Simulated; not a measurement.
# BaV2: which structure is lowest

Aim: relax 2 candidate structures of BaV2 by the same steps and rank them by energy.

Program: an electronic-structure code. Level of theory: DFT PBE, scalar-relativistic, plane waves, PAW. These are calculated values, not measurements.

## (1) The system as given

Symmetry: P6/mmm, No. 191, hexagonal system. The conventional cell has a = 3.992 Å, b = 3.992 Å, c = 4.311 Å, α = 90.00°, β = 90.00°, γ = 120.00°. Ba (site symmetry 6/mmm) is surrounded by 12 V at 3.16 Å. V (site symmetry -6m2) has 3 V at 2.31 Å as nearest neighbours.

As a file:

```xyz
3
Lattice="3.9924 0.0000 0.0000 -1.9962 3.4575 0.0000 0.0000 0.0000 4.3107" Properties=species:S:1:pos:R:3 pbc="T T T"
Ba    0.0000    0.0000    0.0000
V     0.0000    2.3050    2.1554
V     1.9962    1.1525    2.1554
```

This is candidate A: AlB2 type (P6/mmm, No. 191).

## (2) Probe: one point at the start (candidate A)

input.yaml reads:

```yaml
crystal:
  lattice:
    - [3.9923823541, 0.0, 0.0]
    - [-1.9961911771, 3.4575045403, 0.0]
    - [0.0, 0.0, 4.3107118442]
  atoms:
    - { symbol: Ba, position: [0.0, 0.0, 0.0] }
    - { symbol: V, position: [0.3333333333, 0.6666666667, 0.5], spin: 2.0 }
    - { symbol: V, position: [0.6666666667, 0.3333333333, 0.5], spin: 2.0 }
basis:
  ecutwfc: 420
kpoints:
  mp_grid: { grid: [6, 6, 4] }
hamiltonian:
  xc: pbe
scf:
  occupations: { method: gaussian, width: 0.1 }
  lower_state_search: "off"
output:
  forces: true
  stress: true
  eigenvalues: true
  populations: true
magnetization:
  spin_polarized: true
```

Run with:

```bash
dft run input.yaml --threads 1 --pin off --max-ram 2560MiB --backend cpu --events-out ev --progress --plain --runs-dir out
```

The program printed, shortened:

```text
[...]
SCF converged after 17 iterations
Magnetization: 1.0739 μB (18.5370 up, 17.4630 down)
Absolute magnetization: 1.0902 μB (∫|ρ↑−ρ↓|, with the PAW one-centre terms)
Spin contamination: 0.0125 ħ² per cell (⟨S²⟩ above its minimum at these occupations)
Per-site moments (μB) at R_I (Å): [(0.051938961645095434, 1.301736420617362), (0.3480104198049034, 0.9508137485785566), (0.3480104198049033, 0.9508137485785566)]
Free energy (F): -11769.982402 eV
[...]
E sigma→0 (E₀):  -11769.973333 eV
Entropy (-TS):   -0.018137 eV (-6.046 meV/atom)
Fermi energy:    14.099038 eV
[...]
--- Forces (eV/Å), atoms counted from 1 ---
  atom   1  Ba    -0.00000000     0.00000000     0.00000000
  atom   2  V      0.00000000     0.00000000     0.00000000
  atom   3  V      0.00000000    -0.00000000     0.00000000
[...]
--- Stress (GPa, compression-positive) ---
       11.847267       0.000000       0.000000
        0.000000      11.847267       0.000000
        0.000000       0.000000      14.425378
  P = ⅓ Tr σ = 12.7066 GPa (127.066 kbar)
--- Band table (eV; the first three rows and the last of 42) ---
[... band rows left out ...]
[...]
--- Löwdin populations: 3 sites ---
  site symbol       q [e]    m [muB]
     0     Ba      8.5008     0.0216
     1      V     13.2851     0.5045
     2      V     13.2851     0.5045
  spilling = 0.025807 (of n_electrons = 36.000000)
```

Run time: 5.9 s. Hardware: 1 thread of Arm Neoverse V2, shared host; peak memory 0.35 GiB.

Site by site:

```csv
atom,moment in the atom's sphere (μB),Löwdin electrons
Ba1,0.05,8.50
V2,0.35,13.29
V3,0.35,13.29
```

The Löwdin counts miss 0.93 of the 36 electrons, which the atomic orbitals do not span, so they are no charges.

The probe gives pressure 12.7 GPa, largest force 0.00 eV/Å, gap on this mesh none (metal). With stress or forces this large, a rough relaxation on a coarse mesh goes ahead of the careful one.

## (3) A loose first relaxation (candidate A)

input.yaml: that of step 2 with these lines changed.

```diff
@@ -7,4 +7,4 @@
     - { symbol: Ba, position: [0.0, 0.0, 0.0] }
-    - { symbol: V, position: [0.3333333333, 0.6666666667, 0.5], spin: 2.0 }
-    - { symbol: V, position: [0.6666666667, 0.3333333333, 0.5], spin: 2.0 }
+    - { symbol: V, position: [0.3333333333, 0.6666666667, 0.5], spin: 0.38 }
+    - { symbol: V, position: [0.6666666667, 0.3333333333, 0.5], spin: 0.38 }
 basis:
@@ -25 +25,6 @@
   spin_polarized: true
+relax:
+  adjacent_minimum: "off"
+  f_tol: 0.04
+  max_steps: 70
+  cell: { stress_tol: 0.4 }
```

Run with:

```bash
dft run input.yaml --threads 1 --pin off --max-ram 2560MiB --backend cpu --events-out ev --progress --plain --runs-dir out
```

The program printed:

```text
Warning: RAYON_NUM_THREADS=1 ignored (pool sized by the plan → 1); use --threads N
Engine: dft, aarch64-unknown-linux-gnu
Pseudopotentials: kind: paw
Pseudopotential: Ba, paw, valence charge 10, recommended cutoff 420 eV (normal), Ba.paw
Pseudopotential: V, paw, valence charge 13, recommended cutoff 420 eV (normal), V.paw
Functional definition: PBE
  parameter kappa = 0.804
  parameter beta = 0.06672455060314922
  exchange = pbe_x(kappa = kappa, mu = beta*pi^2/3)
  correlation = pbe_c(beta = beta)
Crystal: 3 atoms, lattice volume = 59.504 Å³
Basis set: ecut = 420 eV, 1155 PW (Γ), exchange–correlation on 54×54×60 points (8 copies of the dense FFT grid, shifted against one another)
Bands: 23, of which v1, the nominal top of the filled ones, is band 18 counted from 1 (17 counted from 0)
Symmetry: 24 space group operations
Space group: P6/mmm (ITA 191), of the structure as read, at distance tolerance 3.9e-5 Å
Magnetic group: BNS 191.233 (UNI 1463), of the structure as read, at distance tolerance 3.9e-5 Å
k-points: 21 of 144
Non-local potential: Ba, projectors of the file, l = 0: 3, l = 1: 2, l = 2: 2, l = 3: 2
Non-local potential: V, projectors of the file, l = 0: 3, l = 1: 2, l = 2: 3, l = 3: 1
PAW form: soft (Blöchl's): semilocal exchange-correlation on the pseudo side does not see the compensation charge
PAW one-centre angular grid: Ba, 194 points (default); XC on 64 Gauss nodes
PAW one-centre angular grid: V, 590 points (default); XC on 64 Gauss nodes
Initial density: superposition of atomic densities (chi_scale 0.1, normalization cell, long waves kept (reshape's long-wave potential 0.00 eV rms))
Starting moments: Σ|m| = 0.76 μB on 2 of 3 sites
Initial wavefunctions: pseudopotential atomic-orbital guess
Functional: x = pbe(κ = 0.804, μ = 0.2195149727645171), c = pbe(β = 0.06672455060314922)
SCF iter   1: F=—  HF=-11770.241564 eV  |F-HF|=—  |Δ(HF+E_count)|=         —  Δρ=3.03e-2 (↑3.03e-2 ↓2.05e-2)  dr2=1.13e0  dr2_m=5.52e-2  M=0.595 μB ∫|m|=0.595 μB  β_m=0.30  ethr=3.10e-3  ⟨swp⟩=4.6  Hψ=3999  notcnv=0
preconditioner: auto → Kerker (q_TF=auto, 2.509 Å⁻¹)  [metal: Δε(μ)=0.029 eV  Ē_g=6.245 eV  σ=0.100 eV  W_gap=0.16  n_scr=20 (ndim 8)  ℏωp=20.4 eV  f_vac=0.000  D(μ)=5.82/eV (n_scr^D=70)]
spin=Collinear: Kerker preconditioning applied to the charge; magnetization (m = ρ↑ − ρ↓) channel mixes plain (no charge-response kernel on spin).
SCF iter   2: F=—  HF=-11770.063072 eV  |F-HF|=—  |Δ(HF+E_count)|=   1.78e-1  Δρ=1.52e-2 (↑1.52e-2 ↓1.50e-2)  dr2=6.25e-1  dr2_m=2.56e-2  M=0.603 μB ∫|m|=0.604 μB  β_m=0.30  ethr=3.10e-3  ⟨swp⟩=2.0  Hψ=1475  notcnv=0  defer=3
SCF iter   3: F=—  HF=-11770.014963 eV  |F-HF|=—  |Δ(HF+E_count)|=   4.81e-2  Δρ=1.12e-2 (↑9.13e-3 ↓1.12e-2)  dr2=3.74e-1  dr2_m=1.20e-2  M=0.650 μB ∫|m|=0.653 μB  β_m=0.30  ethr=1.74e-3  ⟨swp⟩=2.0  Hψ=1126  notcnv=0  defer=5
SCF iter   4: F=—  HF=-11769.950023 eV  |F-HF|=—  |Δ(HF+E_count)|=   6.49e-2  Δρ=5.03e-3 (↑5.03e-3 ↓2.74e-3)  dr2=5.83e-3  dr2_m=6.72e-3  M=0.746 μB ∫|m|=0.750 μB  β_m=1.00  ethr=1.04e-3  ⟨swp⟩=2.4  Hψ=1652  notcnv=0  defer=5
SCF iter   5: F=—  HF=-11769.966461 eV  |F-HF|=—  |Δ(HF+E_count)|=   1.64e-2  Δρ=3.71e-3 (↑3.71e-3 ↓2.57e-3)  dr2=3.09e-3  dr2_m=4.39e-3  M=0.879 μB ∫|m|=0.887 μB  β_m=1.00  ethr=1.62e-5  ⟨swp⟩=2.0  Hψ=2159  notcnv=0  defer=7
SCF iter   6: F=—  HF=-11769.974252 eV  |F-HF|=—  |Δ(HF+E_count)|=   7.79e-3  Δρ=1.73e-3 (↑1.13e-3 ↓1.73e-3)  dr2=6.27e-4  dr2_m=9.63e-4  M=0.946 μB ∫|m|=0.955 μB  β_m=1.00  ethr=8.59e-6  ⟨swp⟩=2.0  Hψ=1921  notcnv=0  defer=7
SCF iter   7: F=—  HF=-11769.977193 eV  |F-HF|=—  |Δ(HF+E_count)|=   2.94e-3  Δρ=9.77e-4 (↑9.77e-4 ↓7.40e-4)  dr2=9.68e-5  dr2_m=3.64e-4  M=0.984 μB ∫|m|=0.995 μB  β_m=0.30  ethr=1.74e-6  ⟨swp⟩=2.0  Hψ=1629  notcnv=0  defer=7
Mixer restart at iter 7: flushing history
spin-set hold released at iteration 7 (site moments contracting): the magnetisation degrees of freedom join the quasi-Newton model from the next iteration; the mixer history was flushed
SCF iter   8: F=—  HF=-11769.979164 eV  |F-HF|=—  |Δ(HF+E_count)|=   1.97e-3  Δρ=9.44e-4 (↑9.44e-4 ↓8.17e-4)  dr2=5.71e-5  dr2_m=3.97e-4  M=0.995 μB ∫|m|=1.007 μB  β_m=0.61  ethr=2.69e-7  ⟨swp⟩=2.0  Hψ=1721  notcnv=0  defer=8
SCF iter   9: F=—  HF=-11769.982207 eV  |F-HF|=—  |Δ(HF+E_count)|=   3.04e-3  Δρ=1.06e-3 (↑1.06e-3 ↓3.48e-4)  dr2=4.27e-4  dr2_m=2.50e-4  M=1.041 μB ∫|m|=1.055 μB  β_m=0.74  ethr=1.59e-7  ⟨swp⟩=2.4  Hψ=1757  notcnv=0  defer=8
SCF iter  10: F=—  HF=-11769.982346 eV  |F-HF|=—  |Δ(HF+E_count)|=   1.40e-4  Δρ=4.84e-4 (↑2.77e-4 ↓4.84e-4)  dr2=7.92e-5  dr2_m=7.06e-5  M=1.059 μB ∫|m|=1.073 μB  β_m=0.87  ethr=1.59e-7  ⟨swp⟩=2.0  Hψ=1731  notcnv=0  defer=8
SCF iter  11: F=—  HF=-11769.982403 eV  |F-HF|=—  |Δ(HF+E_count)|=   5.69e-5  Δρ=1.75e-4 (↑5.46e-5 ↓1.75e-4)  dr2=2.88e-5  dr2_m=3.93e-6  M=1.070 μB ∫|m|=1.086 μB  β_m=0.93  ethr=1.59e-7  ⟨swp⟩=2.0  Hψ=1383  notcnv=0  defer=8
SCF iter  12: F=—  HF=-11769.982402 eV  |F-HF|=—  |Δ(HF+E_count)|=   1.04e-6  Δρ=1.23e-5 (↑1.00e-5 ↓1.23e-5)  dr2=1.63e-7  dr2_m=3.71e-8  M=1.074 μB ∫|m|=1.090 μB  β_m=0.92  ethr=8.01e-8  ⟨swp⟩=2.0  Hψ=1250  notcnv=0  defer=8
iter 13 did not close the SCF: its close was put off for a magnetic moment that had not settled (scf_convergence_deferred on its scf_iter line)
SCF iter  13: F=-11769.982402 eV  HF=-11769.982402 eV  |F-HF|=3.28e-8  |Δ(HF+E_count)|=   2.42e-8  Δρ=6.49e-6 (↑6.49e-6 ↓3.33e-6)  dr2=5.56e-8  dr2_m=3.98e-9  M=1.074 μB ∫|m|=1.090 μB  β_m=0.96  ethr=2.78e-10  ⟨swp⟩=6.7  Hψ=4604  notcnv=0
iter 14 did not close the SCF: its close was put off until two iterations running show no level that it waits for move by more than its bar (scf_convergence_deferred on its scf_iter line)
SCF iter  14: F=-11769.982402 eV  HF=-11769.982402 eV  |F-HF|=4.12e-9  |Δ(HF+E_count)|=   4.33e-9  Δρ=1.71e-6 (↑1.23e-6 ↓1.71e-6)  dr2=6.73e-9  dr2_m=3.49e-10  M=1.074 μB ∫|m|=1.090 μB  β_m=0.98  ethr=1.54e-10  ⟨swp⟩=2.4  Hψ=2963  notcnv=0
SCF iter  15: F=-11769.982402 eV  HF=-11769.982402 eV  |F-HF|=1.49e-9  |Δ(HF+E_count)|=  8.40e-10  Δρ=7.95e-7 (↑7.44e-7 ↓7.95e-7)  dr2=1.72e-9  dr2_m=5.09e-11  M=1.074 μB ∫|m|=1.090 μB  ethr=1.87e-11  ⟨swp⟩=1.8  Hψ=2476  notcnv=0
SCF 1 converged in 15 iterations: F = -11769.982402 eV  dr2 = 1.72e-9
relax step   1: F+E_penalty+E_count = -11769.98240208 eV  Δ(F+E_penalty+E_count) = +0.000e0 eV  max|allowed force component| = 2.961e-16 eV/Å  Δτ_max = 0.0000 Å  P = +12.707 GPa  Ω = 59.504 Å³  (15 SCF iters, dr2 threshold 1.00e-7 eV, accepted)
[... from here on, the SCF cycles and remarks between the steps are left out ...]
relax step   2: F+E_penalty+E_count = -11770.33193156 eV  Δ(F+E_penalty+E_count) = -3.495e-1 eV  max|allowed force component| = 3.454e-16 eV/Å  Δτ_max = 0.0000 Å  P = +7.007 GPa  Ω = 64.906 Å³  energy of the carried Pulay correction = -1.008e-3 eV  (9 SCF iters, dr2 threshold 3.00e-7 eV, accepted)
relax step   3: F+E_penalty+E_count = -11770.51793771 eV  Δ(F+E_penalty+E_count) = -1.860e-1 eV  max|allowed force component| = 4.441e-16 eV/Å  Δτ_max = 0.0000 Å  P = +2.901 GPa  Ω = 70.049 Å³  energy of the carried Pulay correction = -1.887e-3 eV  (9 SCF iters, dr2 threshold 3.00e-7 eV, accepted)
relax step   4: F+E_penalty+E_count = -11770.58859756 eV  Δ(F+E_penalty+E_count) = -7.066e-2 eV  max|allowed force component| = 3.701e-16 eV/Å  Δτ_max = 0.0000 Å  P = +0.395 GPa  Ω = 73.880 Å³  energy of the carried Pulay correction = -2.493e-3 eV  (10 SCF iters, dr2 threshold 3.00e-7 eV, accepted)
relax step   5: F+E_penalty+E_count = -11770.59923410 eV  Δ(F+E_penalty+E_count) = -1.064e-2 eV  max|allowed force component| = 2.220e-16 eV/Å  Δτ_max = 0.0000 Å  P = -0.377 GPa  Ω = 75.176 Å³  energy of the carried Pulay correction = -2.685e-3 eV  (7 SCF iters, dr2 threshold 3.00e-7 eV, accepted)
relax step   6: F+E_penalty+E_count = -11770.60042989 eV  Δ(F+E_penalty+E_count) = -1.196e-3 eV  max|allowed force component| = 2.837e-16 eV/Å  Δτ_max = 0.0000 Å  P = +0.093 GPa  Ω = 74.489 Å³  energy of the carried Pulay correction = -2.576e-3 eV  (7 SCF iters, dr2 threshold 3.00e-7 eV, accepted)
relax step   7: F+E_penalty+E_count = -11770.63669550 eV  Δ(F+E_penalty+E_count) = -3.627e-2 eV  max|allowed force component| = 4.441e-16 eV/Å  Δτ_max = 0.0000 Å  P = +0.970 GPa  Ω = 74.489 Å³  stress off target by 2.05e0 GPa  SCF on the basis re-selected at this cell (its energy is not comparable with the rows above)  (8 SCF iters)
relax step   8: F+E_penalty+E_count = -11770.65259264 eV  Δ(F+E_penalty+E_count) = -1.590e-2 eV  max|allowed force component| = 1.357e-16 eV/Å  Δτ_max = 0.0000 Å  P = +0.421 GPa  Ω = 75.940 Å³  energy of the carried Pulay correction = -2.232e-4 eV  (7 SCF iters, dr2 threshold 3.00e-7 eV, accepted)
relax step   9: F+E_penalty+E_count = -11770.65763006 eV  Δ(F+E_penalty+E_count) = -5.037e-3 eV  max|allowed force component| = 3.947e-16 eV/Å  Δτ_max = 0.0000 Å  P = -0.027 GPa  Ω = 77.219 Å³  energy of the carried Pulay correction = -4.681e-4 eV  (9 SCF iters, dr2 threshold 3.00e-7 eV, accepted)
relax step  10: F+E_penalty+E_count = -11770.65810510 eV  Δ(F+E_penalty+E_count) = -4.750e-4 eV  max|allowed force component| = 2.961e-16 eV/Å  Δτ_max = 0.0000 Å  P = -0.031 GPa  Ω = 77.219 Å³  stress off target by 8.52e-2 GPa  SCF on the basis re-selected at this cell (its energy is not comparable with the rows above)  (5 SCF iters)
basis re-selected at this cell: Δ(F+E_penalty+E_count) = -4.750e-4 eV, ΔP = -0.005 GPa vs the last step (what re-selecting the basis moved, of the pressure what is left beyond the Pulay correction that the steps carried, after the strain that the cell walked since its last selection, with what the two solves' SCF thresholds leave and, on support functions, any second-order correction that the steps lacked; it is no measure of the basis error at this ecutwfc). This SCF's stress stands 8.52e-2 GPa from its target on what of the cell is left free (relax.cell.stress_tol is 4.00e-1 GPa) and its largest allowed force component is 2.96e-16 eV/Å (relax.f_tol is 4.00e-2 eV/Å): within both
SCF converged after 5 iterations
Magnetization: 1.5973 μB (18.7987 up, 17.2013 down)
Absolute magnetization: 1.6210 μB (∫|ρ↑−ρ↓|, with the PAW one-centre terms)
Spin contamination: 0.0176 ħ² per cell (⟨S²⟩ above its minimum at these occupations)
Per-site moments (μB) at R_I (Å): [(0.040277055717523186, 1.4677047784065909), (0.5574549822636282, 0.9751454242395236), (0.5574549822636282, 0.9751454242395236)]
Free energy (F): -11770.658105 eV
Harris-Foulkes:  -11770.658105 eV  (|F-HF|=5.57e-10)
Internal energy: -11770.635459 eV  (E = F + TS)
E sigma→0 (E₀):  -11770.646782 eV
Entropy (-TS):   -0.022646 eV (-7.549 meV/atom)
Fermi energy:    10.337785 eV
--- Per-component energies (eV) ---
  E_band       = -470.522736
  E_kinetic    = 841.041240
  E_local      = -3458.216673  (includes V_loc(G=0)·N_el)
  E_nonlocal   = -23.189546
  E_hartree    = 1536.044630
  E_xc         = -425.442416
  E_vxc        = -461.770071  (∫ρ·V_xc dr)
  E_paw        = -7457.007300  (= ΣΔE_a)
  E_vpaw       = -440.479635  (= ΣTr[D̂ρ^β])
  E_aug_tail   = 0.000513  (compensation charges beyond the density's cutoff)
  E_ewald      = -2783.865908
  E_smearing   = -0.022646  (= −TS)
  E_closure    = -0.000000  (closes the sum)
  Σ components = -11770.658105   (vs F -11770.658105, Δ=0.00e0)
--- Forces (eV/Å), atoms counted from 1 ---
  atom   1  Ba     0.00000000     0.00000000     0.00000000
  atom   2  V      0.00000000     0.00000000     0.00000000
  atom   3  V     -0.00000000    -0.00000000     0.00000000
  max |Σ_I F_I| component: 1.11e-16 eV/Å
--- Stress (GPa, compression-positive) ---
       -0.004399      -0.000000       0.000000
       -0.000000      -0.004399       0.000000
        0.000000       0.000000      -0.085201
  P = ⅓ Tr σ = -0.0313 GPa (-0.313 kbar)
--- Band table (eV; the first three rows and the last of 42) ---
  k-point 0 ↑: bands = ["-53.5049", "-53.1618", "-27.6543", "-27.6543", "-27.4283", "-27.1791", "-26.7733", "-26.7733", "-16.9171", "-2.2326", "-1.8422", "-1.8422", "5.8747", "8.4660", "9.9507", "9.9507", "10.3968", "10.3968", "10.5816", "10.5816", "11.6869", "11.9045", "11.9045"]
  k-point 1 ↑: bands = ["-53.5049", "-53.1618", "-27.6543", "-27.6543", "-27.4285", "-27.1792", "-26.7733", "-26.7733", "-16.9148", "-2.3036", "-1.8413", "-1.8413", "6.3877", "8.5698", "9.8218", "9.8218", "10.2582", "10.2582", "10.6243", "10.6243", "10.7743", "11.8116", "12.1091"]
  k-point 2 ↑: bands = ["-53.5049", "-53.1618", "-27.6543", "-27.6543", "-27.4287", "-27.1792", "-26.7733", "-26.7733", "-16.9124", "-2.3719", "-1.8403", "-1.8403", "7.1387", "8.6148", "9.7153", "9.7153", "9.7289", "10.1431", "10.1431", "10.6517", "10.6517", "11.9519", "12.2951"]
  k-point 20 ↓: bands = ["-52.7459", "-52.7459", "-27.2392", "-26.6826", "-26.6826", "-26.6080", "-26.6080", "-26.1158", "-16.7966", "-2.4165", "-2.4165", "-2.1018", "8.7555", "9.1965", "9.3453", "9.3453", "10.6726", "10.6726", "10.9069", "10.9069", "12.7472", "12.7624", "12.7624"]
--- Relaxed structure (8 steps of the walk, 8 accepted, 2 SCFs on fresh bases) ---
  F+E_penalty+E_count = -11770.65810510 eV   max|allowed force component| = 2.961e-16 eV/Å   (the final SCF, on the basis selected at the relaxed cell)
  cell:  # Å, volume = 77.2194 Å³
    - [4.094548895881605, 2.960623122719327e-11, 0.0]
    - [-2.0472744479664424, 3.5459833608561917, 0.0]
    - [0.0, 0.0, 5.318433662727386]
  atoms:
    - { symbol: Ba, position: [3.538970274085815e-36, 9.283814969025521e-35, 0.0] }
    - { symbol: V, position: [0.33333333333333337, 0.6666666666666667, 0.5] }
    - { symbol: V, position: [0.6666666666666667, 0.3333333333333334, 0.5] }
--- Löwdin populations: 3 sites ---
  site symbol       q [e]    m [muB]
     0     Ba      8.7644     0.0334
     1      V     13.1998     0.7559
     2      V     13.1998     0.7559
  spilling = 0.023221 (of n_electrons = 36.000000)
```

It took 42 s on 1 thread of Arm Neoverse V2, shared host; peak memory 0.39 GiB.

Relaxation path:

```csv
step,energy from step 1 (eV/cell),largest force component (eV/Å),pressure (GPa),volume (Å³)
1,0.0000,0.0000,12.71,59.50
2,-0.3495,0.0000,7.01,64.91
3,-0.5355,0.0000,2.90,70.05
4,-0.6062,0.0000,0.40,73.88
5,-0.6168,0.0000,-0.38,75.18
6,-0.6180,0.0000,0.09,74.49
7,-0.6543,0.0000,0.97,74.49
8,-0.6702,0.0000,0.42,75.94
9,-0.6752,0.0000,-0.03,77.22
10,-0.6757,0.0000,-0.03,77.22
```

Step 1 is the start. Steps 7, 10 each repeat the geometry before them on a plane-wave basis chosen anew, so the energy can jump there without any move.

|  | before | after | change |
| --- | --- | --- | --- |
| a (Å) | 3.992 | 4.095 | +2.6 % |
| b (Å) | 3.992 | 4.095 | +2.6 % |
| c (Å) | 4.311 | 5.318 | +23.4 % |
| volume (Å³/atom) | 19.83 | 25.74 | +29.8 % |
| shortest distance (Å) | 2.305 | 2.364 | +2.6 % |
| space group (0.01 Å) | P6/mmm | P6/mmm | same |

Forces and stress were held to the start's 24 operations: a distortion of lower symmetry was not tested.

Per atom:

```
atom  moment in the atom's sphere (μB)  Löwdin electrons
 Ba1                              0.04              8.76
  V2                              0.56             13.20
  V3                              0.56             13.20
```

The Löwdin counts miss 0.84 of the 36 electrons, which the atomic orbitals do not span, so they are no charges.

[end of part 1 of 3]
